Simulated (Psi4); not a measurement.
# C2F5 (pentafluoroethyl): a chain of runs, part 3 of 3

Psi4 1.11. Earlier steps stand in the parts before.

## Step 6: The singlet anion: a structure relaxation at MP2/def2-SVPD (density fitting, density fitting for correlation) (run 5)

File job.dat:

```
memory 1600 MB

molecule {
  -1 1
  F      1.567812    -0.821222     0.538779
  C      0.319248    -0.440714     0.750598
  F     -0.474614    -1.459987     1.032447
  C     -0.228320     0.474313    -0.330847
  F      0.576645     1.528998    -0.483009
  F     -1.449923     0.895198     0.006841
  F     -0.311848    -0.168780    -1.508495
  symmetry c1
}

set reference rhf
set geom_maxiter 50
set num_frozen_docc 7

e_tot, wfn = optimize('mp2/def2-SVPD', return_wfn=True)
```

The run is started by

```sh
$ psi4 -i job.dat -o job.out -n 1
```

job.out:

```text
Psi4 1.11 release

gradient() will perform analytic gradient computation.
    SCF Algorithm Type (re)set to DF.

   => Loading Basis Set <=

    Name: DEF2-SVPD
    Role: ORBITAL
    Keyword: BASIS

         ---------------------------------------------------------
                                   SCF
                              RHF Reference
                        1 Threads,   1525 MiB Core
         ---------------------------------------------------------

  ==> Geometry <==

    Molecular point group: c1
    Full point group: C1

    Geometry (in Angstrom), charge = -1, multiplicity = 1:

       Center              X                  Y                   Z               Mass
    ------------   -----------------  -----------------  -----------------  -----------------
         F            1.573319505705    -0.820492221517     0.562458158548    18.998403162730
         C            0.324755505705    -0.439984221517     0.774277158548    12.000000000000
         F           -0.469106494295    -1.459257221517     1.056126158548    18.998403162730
         C           -0.222812494295     0.475042778483    -0.307167841452    12.000000000000
         F            0.582152505705     1.529727778483    -0.459329841452    18.998403162730
         F           -1.444415494295     0.895927778483     0.030520158548    18.998403162730
         F           -0.306340494295    -0.168050221517    -1.484815841452    18.998403162730

  Running in c1 symmetry.

  Rotational constants: A =      0.12422  B =      0.08029  C =      0.06582 [cm^-1]
  Rotational constants: A =   3723.99932  B =   2406.99761  C =   1973.33583 [MHz]
  Nuclear repulsion =  344.643801210810466

  Charge       = -1
  Multiplicity = 1
  Electrons    = 58
  Nalpha       = 29
  Nbeta        = 29

  ==> Algorithm <==

  SCF Algorithm Type is DF.
  DIIS enabled.
  MOM disabled.
  Fractional occupation disabled.
  Guess Type is SAD.
  Energy threshold   = 1.00e-10
  Density threshold  = 1.00e-10
  Integral threshold = 1.00e-12

  ==> Primary Basis <==

  Basis Set: DEF2-SVPD
    Blend: DEF2-SVPD
    Number of shells: 61
    Number of basis functions: 155
    Number of Cartesian functions: 169
    Spherical Harmonics?: true
    Max angular momentum: 2

   => Loading Basis Set <=

    Name: (DEF2-SVPD AUX)
    Role: JKFIT
    Keyword: DF_BASIS_SCF

  ==> Integral Setup <==

  DFHelper Memory: AOs need 0.102 GiB; user supplied 1.118 GiB.
  SCF_SUBTYPE=INCORE selected. In-core MEM_DF algorithm will be used.
  Using in-core AOs.

  ==> MemDFJK: Density-Fitted J/K Matrices <==

    J tasked:                   Yes
    K tasked:                   Yes
    wK tasked:                   No
    Memory [MiB]:              1144
    Algorithm:                 Core
    Schwarz Cutoff:           1E-12
    Mask sparsity (%):       1.0572
    Fitting Condition:        1E-10

   => Auxiliary Basis Set <=

  Basis Set: (DEF2-SVPD AUX)
    Blend: DEF2-UNIVERSAL-JKFIT
    Number of shells: 175
    Number of basis functions: 535
    Number of Cartesian functions: 643
    Spherical Harmonics?: true
    Max angular momentum: 4

  Minimum eigenvalue in the overlap matrix is 3.3824108157E-04.
  Reciprocal condition number of the overlap matrix is 3.5419467048E-05.
    Using symmetric orthogonalization.

  ==> Pre-Iterations <==

  SCF Guess: Superposition of Atomic Densities via on-the-fly atomic UHF (no occupation information).

   -------------------------
    Irrep   Nso     Nmo
   -------------------------
     A        155     155
   -------------------------
    Total     155     155
   -------------------------

  ==> Iterations <==

                           Total Energy        Delta E     RMS |[F,P]|

   @DF-RHF iter SAD:  -571.81428070385880   -5.71814e+02   0.00000e+00
   @DF-RHF iter   1:  -572.30907179840767   -4.94791e-01   3.66459e-03 ADIIS/DIIS
   @DF-RHF iter   2:  -572.40391270544785   -9.48409e-02   2.03055e-03 ADIIS/DIIS
   @DF-RHF iter   3:  -572.43516079776475   -3.12481e-02   2.89792e-04 ADIIS/DIIS
   @DF-RHF iter   4:  -572.43681605135725   -1.65525e-03   7.93948e-05 DIIS
   @DF-RHF iter   5:  -572.43700322606810   -1.87175e-04   3.07294e-05 DIIS
   @DF-RHF iter   6:  -572.43703972513038   -3.64991e-05   1.09363e-05 DIIS
   @DF-RHF iter   7:  -572.43704832272817   -8.59760e-06   3.87379e-06 DIIS
   @DF-RHF iter   8:  -572.43704922563052   -9.02902e-07   1.46302e-06 DIIS
   @DF-RHF iter   9:  -572.43704930836259   -8.27321e-08   3.61284e-07 DIIS
   @DF-RHF iter  10:  -572.43704931276318   -4.40059e-09   7.11499e-08 DIIS
   @DF-RHF iter  11:  -572.43704931294644   -1.83263e-10   2.14082e-08 DIIS
   @DF-RHF iter  12:  -572.43704931295804   -1.15961e-11   9.00095e-09 DIIS
   @DF-RHF iter  13:  -572.43704931295883   -7.95808e-13   2.38966e-09 DIIS
   @DF-RHF iter  14:  -572.43704931295974   -9.09495e-13   5.57504e-10 DIIS
   @DF-RHF iter  15:  -572.43704931295747    2.27374e-12   1.98524e-10 DIIS
   @DF-RHF iter  16:  -572.43704931295861   -1.13687e-12   6.76290e-11 DIIS
  Energy and wave function converged.

  ==> Post-Iterations <==

    Orbital Energies [Eh]
    ---------------------

    Doubly Occupied:

       1A    -26.160476     2A    -26.160425     3A    -26.152105
       4A    -26.091835     5A    -26.091788     6A    -11.307999
       7A    -11.089138     8A     -1.528812     9A     -1.435636
[... 6 lines of this table left out ...]
      28A     -0.361891    29A     -0.057243

    Virtual:

[... 12 lines left out ...]
  @DF-RHF Final Energy:  -572.43704931295861
[... 90 lines left out ...]
  Reference energy  = -572.437049312958607
[... 69 lines left out ...]
	 Correlation Energy        =      -1.2357270221319951 [Eh]
[... 69 lines left out ...]
	   Step    Total Energy     Delta E     Max Force     RMS Force      Max Disp      RMS Disp   ~
[... 128 lines left out ...]
   @DF-RHF iter   5:  -572.46892725859027   -4.31645e-05   9.65209e-06 DIIS
[... 7 lines left out ...]
   @DF-RHF iter  13:  -572.46893063781147   -3.41061e-13   8.52719e-10 DIIS
[... 18 lines left out ...]
    Two-Electron Energy =                 578.6756597682764323
[... 78 lines left out ...]
	 Reference Energy          =    -572.4689306378116953 [Eh]
[... 12 lines left out ...]
	 SCS Correlation Energy    =      -1.1865372175002078 [Eh]
[... 154 lines left out ...]
   @DF-RHF iter   1:  -572.46651917882946   -8.25142e-02   3.30012e-04 ADIIS/DIIS
[... 7 lines left out ...]
   @DF-RHF iter   9:  -572.46870984312193   -1.37914e-09   5.39510e-08 DIIS
[... 15 lines left out ...]
  @DF-RHF Final Energy:  -572.46870984322368
[... 52 lines left out ...]
  Reference energy  = -572.468709843223678
[... 36 lines left out ...]
	 Total Energy              =    -573.7122904096910361 [Eh]
[... 70 lines left out ...]
	  Convergence Criteria     1.00e-06 *    3.00e-04 *             o    1.20e-03 *             o
[... 96 lines left out ...]
   @DF-RHF iter   6:  -572.46583827969312   -1.02994e-07   5.19948e-07 DIIS
[... 7 lines left out ...]
   @DF-RHF iter  14:  -572.46583828656219    1.81899e-12   8.20596e-11 DIIS
[... 32 lines left out ...]
 Dipole X            :         -0.5126762            0.0829534           -0.4297228
[... 64 lines left out ...]
	 Same-Spin Energy          =      -0.3467385465194716 [Eh]
[... 64 lines left out ...]
	                                 ==> Convergence Check <==
[... 102 lines left out ...]
   @DF-RHF iter   3:  -572.46804987226369   -7.80385e-05   2.85731e-05 DIIS
[... 7 lines left out ...]
   @DF-RHF iter  11:  -572.46807376165543   -1.13687e-12   2.09474e-09 DIIS
[... 18 lines left out ...]
    One-Electron Energy =               -1487.9455964682308604
[... 64 lines left out ...]
    CGRSolver converged.
[... 26 lines left out ...]
	 SCS Opposite-Spin Energy  =      -1.0786444075373665 [Eh]
[... 143 lines left out ...]
   @DF-RHF iter   0:  -572.48117344323316   -5.72481e+02   2.59220e-04
[... 7 lines left out ...]
   @DF-RHF iter   8:  -572.46912324714197   -5.72982e-11   1.91890e-08 DIIS
[... 15 lines left out ...]
  @DF-RHF Final Energy:  -572.46912324715254
[... 52 lines left out ...]
  Reference energy  = -572.469123247152538
[... 36 lines left out ...]
	 Total Energy              =    -573.7135934273727571 [Eh]
[... 70 lines left out ...]
	  Convergence Criteria     1.00e-06 *    3.00e-04 *             o    1.20e-03 *             o
[... 96 lines left out ...]
   @DF-RHF iter   6:  -572.46954592003067   -2.33388e-09   1.10141e-07 DIIS
[... 7 lines left out ...]
  Energy and wave function converged.
[... 32 lines left out ...]
 Dipole Y            :          0.5306515            0.0813496            0.6120011
[... 64 lines left out ...]
	 Opposite-Spin Energy      =      -0.8978449742513962 [Eh]
[... 65 lines left out ...]
	Measures of convergence in internal coordinates in au.
[... 90 lines left out ...]
   @DF-RHF iter   4:  -572.46952852724576   -1.30783e-08   2.55337e-07 DIIS
[... 7 lines left out ...]
  Energy and wave function converged.
[... 32 lines left out ...]
 Dipole Y            :          0.5261790            0.0803775            0.6065565
[... 64 lines left out ...]
	 Opposite-Spin Energy      =      -0.8978600640238977 [Eh]
[... 65 lines left out ...]
	Measures of convergence in internal coordinates in au.
[... 90 lines left out ...]
   @DF-RHF iter   4:  -572.46951805016226   -1.47213e-09   9.24934e-08 DIIS
[... 29 lines left out ...]
    Final Occupation by Irrep:
[... 29 lines left out ...]
 Dipole Z            :         -1.4834761            0.4480082           -1.0354679
[... 27 lines left out ...]
  Nuclear repulsion =  341.256408516620070
  Reference energy  = -572.469518050369402

  => Iterations <=

             Iter  Converged  Remaining    Residual
  CGR           1          0          1   1.190E-01
  CGR           2          0          1   1.844E-02
  CGR           3          0          1   7.570E-03
  CGR           4          0          1   1.614E-03
  CGR           5          0          1   3.992E-04
  CGR           6          0          1   1.504E-04
  CGR           7          0          1   5.177E-05
  CGR           8          0          1   1.595E-05
  CGR           9          0          1   6.148E-06
  CGR          10          0          1   1.592E-06
  CGR          11          1          0   4.370E-07

    CGRSolver converged.

   => Auxiliary Basis Set <=

  Basis Set: (DEF2-SVPD AUX)
    Blend: DEF2-UNIVERSAL-JKFIT
    Number of shells: 175
    Number of basis functions: 535
    Number of Cartesian functions: 643
    Spherical Harmonics?: true
    Max angular momentum: 4

	-----------------------------------------------------------
	 ==================> DF-MP2 Energies <====================
	-----------------------------------------------------------
	 Reference Energy          =    -572.4695180503694019 [Eh]
	 Singles Energy            =      -0.0000000000000000 [Eh]
	 Same-Spin Energy          =      -0.3462431913643664 [Eh]
	 Opposite-Spin Energy      =      -0.8978699538802309 [Eh]
	 Correlation Energy        =      -1.2441131452445973 [Eh]
	 Total Energy              =    -573.7136311956139707 [Eh]
	-----------------------------------------------------------
	 ================> DF-SCS-MP2 Energies <==================
	-----------------------------------------------------------
	 SCS Same-Spin Scale       =       0.3333333333333333 [-]
	 SCS Opposite-Spin Scale   =       1.2000000000000000 [-]
	 SCS Same-Spin Energy      =      -0.1154143971214555 [Eh]
	 SCS Opposite-Spin Energy  =      -1.0774439446562771 [Eh]
	 SCS Correlation Energy    =      -1.1928583417777325 [Eh]
	 SCS Total Energy          =    -573.6623763921471664 [Eh]
	-----------------------------------------------------------

  -Total Gradient:
     Atom            X                  Y                   Z
    ------   -----------------  -----------------  -----------------
       1       -0.000044445655     0.000016987343     0.000014221693
       2        0.000035866270    -0.000103658166     0.000012759413
       3        0.000028261513     0.000041274341    -0.000001208995
       4       -0.000038809830     0.000117254650    -0.000019485884
       5        0.000024793206    -0.000015288999    -0.000007200728
       6       -0.000014297906    -0.000029238781     0.000000563948
       7        0.000008632397    -0.000027330390     0.000000350559

	total time  =          8 seconds =       0.13 minutes

    			-----------------------------------------

    			 OPTKING 3.0: for geometry optimizations

    			        with contributions from

    			-----------------------------------------

	                            ===> Fragment 1 <==

	 Z (Atomic Numbers)          Masses                          Geom
	       9.000000            18.998403          2.97461040 -1.58017711  0.85656320
	       6.000000            12.000000          0.63335000 -0.60475720  1.83748697
	       9.000000            18.998403         -0.95787561 -2.80980737  1.80732588
	       6.000000            12.000000         -0.36931242  0.85896321 -0.41664487
	       9.000000            18.998403          1.08444419  2.91994934 -0.90483156
	       9.000000            18.998403         -2.74934776  1.72072179  0.02176507
	       9.000000            18.998403         -0.51860581 -0.41125131 -2.67827198

	 - Coordinate -           - BOHR/RAD -       - ANG/DEG -
	 R(1,2)           =         2.719404           1.439046
	 R(2,3)           =         2.719403           1.439046
	 R(2,4)           =         2.868609           1.518003
[... 17 lines of this table left out ...]
	 D(3,2,4,7)       =        -0.916813         -52.529493

	        --- Internal Coordinate Step in ANG or DEG, aJ/ANG or AJ/DEG ---
	-------------------------------------------------------------------------------
	           Coordinate      Previous         Force          Change          New
	           ----------      --------        ------          ------        ------
	               R(1,2)       1.43905        0.00041        0.00009       1.43914
	               R(2,3)       1.43905        0.00041        0.00009       1.43914
	               R(2,4)       1.51800       -0.00041       -0.00008       1.51793
[... 17 lines of this table left out ...]
	           D(3,2,4,7)     -52.52949       -0.00000        0.02641     -52.50308
	-------------------------------------------------------------------------------

	                                 ==> Convergence Check <==

	Measures of convergence in internal coordinates in au.

	Criteria marked as inactive (o), active & met (*), and active & unmet ( ).

	----------------------------------------------------------------------------------------------
	   Step    Total Energy     Delta E     Max Force     RMS Force      Max Disp      RMS Disp
	----------------------------------------------------------------------------------------------
	  Convergence Criteria     1.00e-06 *    3.00e-04 *             o    1.20e-03 *             o
	----------------------------------------------------------------------------------------------
	     9    -573.71363120   -6.37e-07 *    5.17e-05 *    2.64e-05 o    6.66e-04 *    2.78e-04 o  ~
	----------------------------------------------------------------------------------------------

Next Geometry in Ang
	Fragment 1 (Ang)

	    F   1.5742568495  -0.8359673967   0.4535146988
	    C   0.3350264496  -0.3200009383   0.9723695959
	    F  -0.5068083006  -1.4871248697   0.9562230835
	    C  -0.1954493764   0.4544096106  -0.2205197124
	    F   0.5738970736   1.5450202339  -0.4788668495
	    F  -1.4547590663   0.9108517288   0.0115745722
	    F  -0.2746942734  -0.2176354988  -1.4173278891

    Final optimized geometry and variables:
    Molecular point group: c1
    Full point group: C1

    Geometry (in Angstrom), charge = -1, multiplicity = 1:

    F            1.574096036194    -0.836193717192     0.453273725398
    C            0.335154386307    -0.320023727086     0.972356231453
    F           -0.506885943858    -1.486886024655     0.956395669223
    C           -0.195431716515     0.454543756485    -0.220478968236
    F            0.573863149350     1.545170645006    -0.478816238544
    F           -1.454892178091     0.910566756817     0.011517577058
    F           -0.274434377473    -0.217624819529    -1.417280496935

    Psi4 run time: 0:01:38.73

[set-up sections that repeat, and orbital energies of the middle runs, are left out above]
```

The script printed:

```text
Optimizer: Optimization complete!
```

Wall time 1.7 min (1 thread of Intel Xeon Platinum 8259CL at 2.50GHz (Skylake/Cascade Lake), shared host); peak memory 0.45 GiB.

Steps, from the record of the run:

```csv
step,energy from the first frame kept (eV),largest force (eV/Å)
0,0.0000,7.6412
1,-0.9401,2.8946
2,-1.0752,0.8775
3,-1.0736,0.5650
4,-1.1068,0.5136
5,-1.1107,0.2152
6,-1.1116,0.0799
7,-1.1117,0.0311
8,-1.1117,0.0064
```

After the run. Bond lengths: F1–C2 1.439 Å, C2–F3 1.439 Å, C2–C4 1.518 Å, C4–F5 1.359 Å, C4–F6 1.359 Å, C4–F7 1.375 Å. Angles: F1–C2–F3 102.1°, F1–C2–C4 101.6°, F3–C2–C4 101.6°, C2–C4–F5 111.2°, C2–C4–F6 111.2°, C2–C4–F7 117.0°, F5–C4–F6 106.7°, F5–C4–F7 105.0°, F6–C4–F7 105.0°.

## Step 7: Results

What follows sums up all 3 parts.

```
                                                                         quantity          value
                                   run 1, UMP2/def2-SVPD: total energy at the end  -573.65125 Eh
run 1, UMP2/def2-SVPD: HOMO energy (Hartree–Fock orbitals) (highest over α and β)      -13.10 eV
 run 1, UMP2/def2-SVPD: LUMO energy (Hartree–Fock orbitals) (lowest over α and β)        1.52 eV
               run 1, UMP2/def2-SVPD: correlation energy (7 core orbitals frozen)    -1201.2 mEh
                         run 1, UMP2/def2-SVPD: ⟨S²⟩ of the reference determinant          0.756
                                              singlet cation, run 2: total energy  -573.25716 Eh
                       singlet cation, run 2: HOMO energy (Hartree–Fock orbitals)      -24.46 eV
                       singlet cation, run 2: LUMO energy (Hartree–Fock orbitals)       -9.52 eV
                     singlet cation, run 2: HOMO–LUMO gap (Hartree–Fock orbitals)       14.95 eV
               singlet cation, run 2: correlation energy (7 core orbitals frozen)    -1225.1 mEh
                                   singlet cation, run 3: total energy at the end  -573.31302 Eh
               singlet cation, run 3: correlation energy (7 core orbitals frozen)    -1202.4 mEh
                                               singlet anion, run 4: total energy  -573.67278 Eh
                        singlet anion, run 4: HOMO energy (Hartree–Fock orbitals)       -1.56 eV
                        singlet anion, run 4: LUMO energy (Hartree–Fock orbitals)        6.59 eV
      singlet anion, run 4: HOMO–LUMO gap (to an unbound level, set by the basis)        8.14 eV
                singlet anion, run 4: correlation energy (7 core orbitals frozen)    -1235.7 mEh
                                    singlet anion, run 5: total energy at the end  -573.71363 Eh
                singlet anion, run 5: correlation energy (7 core orbitals frozen)    -1244.1 mEh
           adiabatic electron affinity (to the singlet anion, no zero-point term)       1.697 eV
          adiabatic ionisation energy (to the singlet cation, no zero-point term)       9.204 eV
```

The adiabatic electron affinity (to the singlet anion, no zero-point term) is 1.70 eV (39 kcal/mol). The adiabatic ionisation energy (to the singlet cation, no zero-point term) is 9.20 eV (212 kcal/mol). The optimisation (run 1, UMP2/def2-SVPD) took 5 steps and changed the energy by -0.013 eV. The optimisation (singlet cation, run 3) took 7 steps and changed the energy by -1.520 eV. The optimisation (singlet anion, run 5) took 9 steps and changed the energy by -1.112 eV.
